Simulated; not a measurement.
GeH₃O, SMILES [OH][GeH2], a test of scalar relativity

With the program through its Python package.

Notebook, run cell by cell (the value of a cell's last expression is shown):

**Cell 1**
```python
import dft as az
import numpy as np
```

**Cell 2**
```python
XC = "pbe0"
```

**Cell 3**
```python
GEOMETRY = """
O     0.47990   -1.15950    0.40550
Ge   -0.49830    0.36500    0.01240
H     0.99830   -0.84740    1.12180
H    -1.41430    0.08480   -1.14300
H     0.48430    1.48340   -0.43810
"""
```

**Cell 4**
```python
mol = az.Crystal.molecule()
for line in GEOMETRY.strip().splitlines():
    symbol, *xyz = line.split()
    mol = mol.atom(symbol, [float(v) for v in xyz])
```

**Cell 5**
```python
model = mol.calculation()
model = model.functional(XC).spin("collinear", total=1)
model = model.scf(lower_state_search="light")
model = model.forces()
# a set contracted for a scalar-relativistic Hamiltonian goes with the relativistic run
sets = {"none": "cc-pVTZ", "scalar": "cc-pVTZ-DK"}
found = {kind: model.basis(gaussian=basis).pseudopotentials(relativity=kind).run(threads=1).report for kind, basis in sets.items()}
for kind, each in found.items():
    dipole = 4.803205 * np.linalg.norm(each["charge_distribution"]["dipole_moment_e_ang"])
    print(f"{kind:7s} E = {each['free_energy_ev']:.4f} eV  dipole {dipole:.3f} D  largest force component {np.abs(each['forces_ev_ang']).max():.4f} eV/A")
print(f"relativity lowers the total energy by {found['none']['free_energy_ev'] - found['scalar']['free_energy_ev']:.3f} eV")
```
Output:
```text
none    E = -58605.7078 eV  dipole 1.483 D  largest force component 1.6043 eV/A
scalar  E = -59199.6250 eV  dipole 1.505 D  largest force component 1.5961 eV/A
relativity lowers the total energy by 593.917 eV
```

The total moves by -593.9 eV, nearly all in the cores, and the dipole from 1.48 to 1.50 D.

Notes:
- These settings explore the input space; basis and method may be short of convergence.
- The geometry is a force-field or estimated start, not a minimum of this method. The basis set changes with the Hamiltonian (a set recontracted for scalar relativity), and most of the change in the total lies in the cores.
- The species is open-shell (spin multiplicity 2).
- It ran for 4.9 s on 1 thread of Intel(R) Xeon(R) 6975P-C (Granite Rapids), with other jobs on the host, peak memory 0.31 GiB.
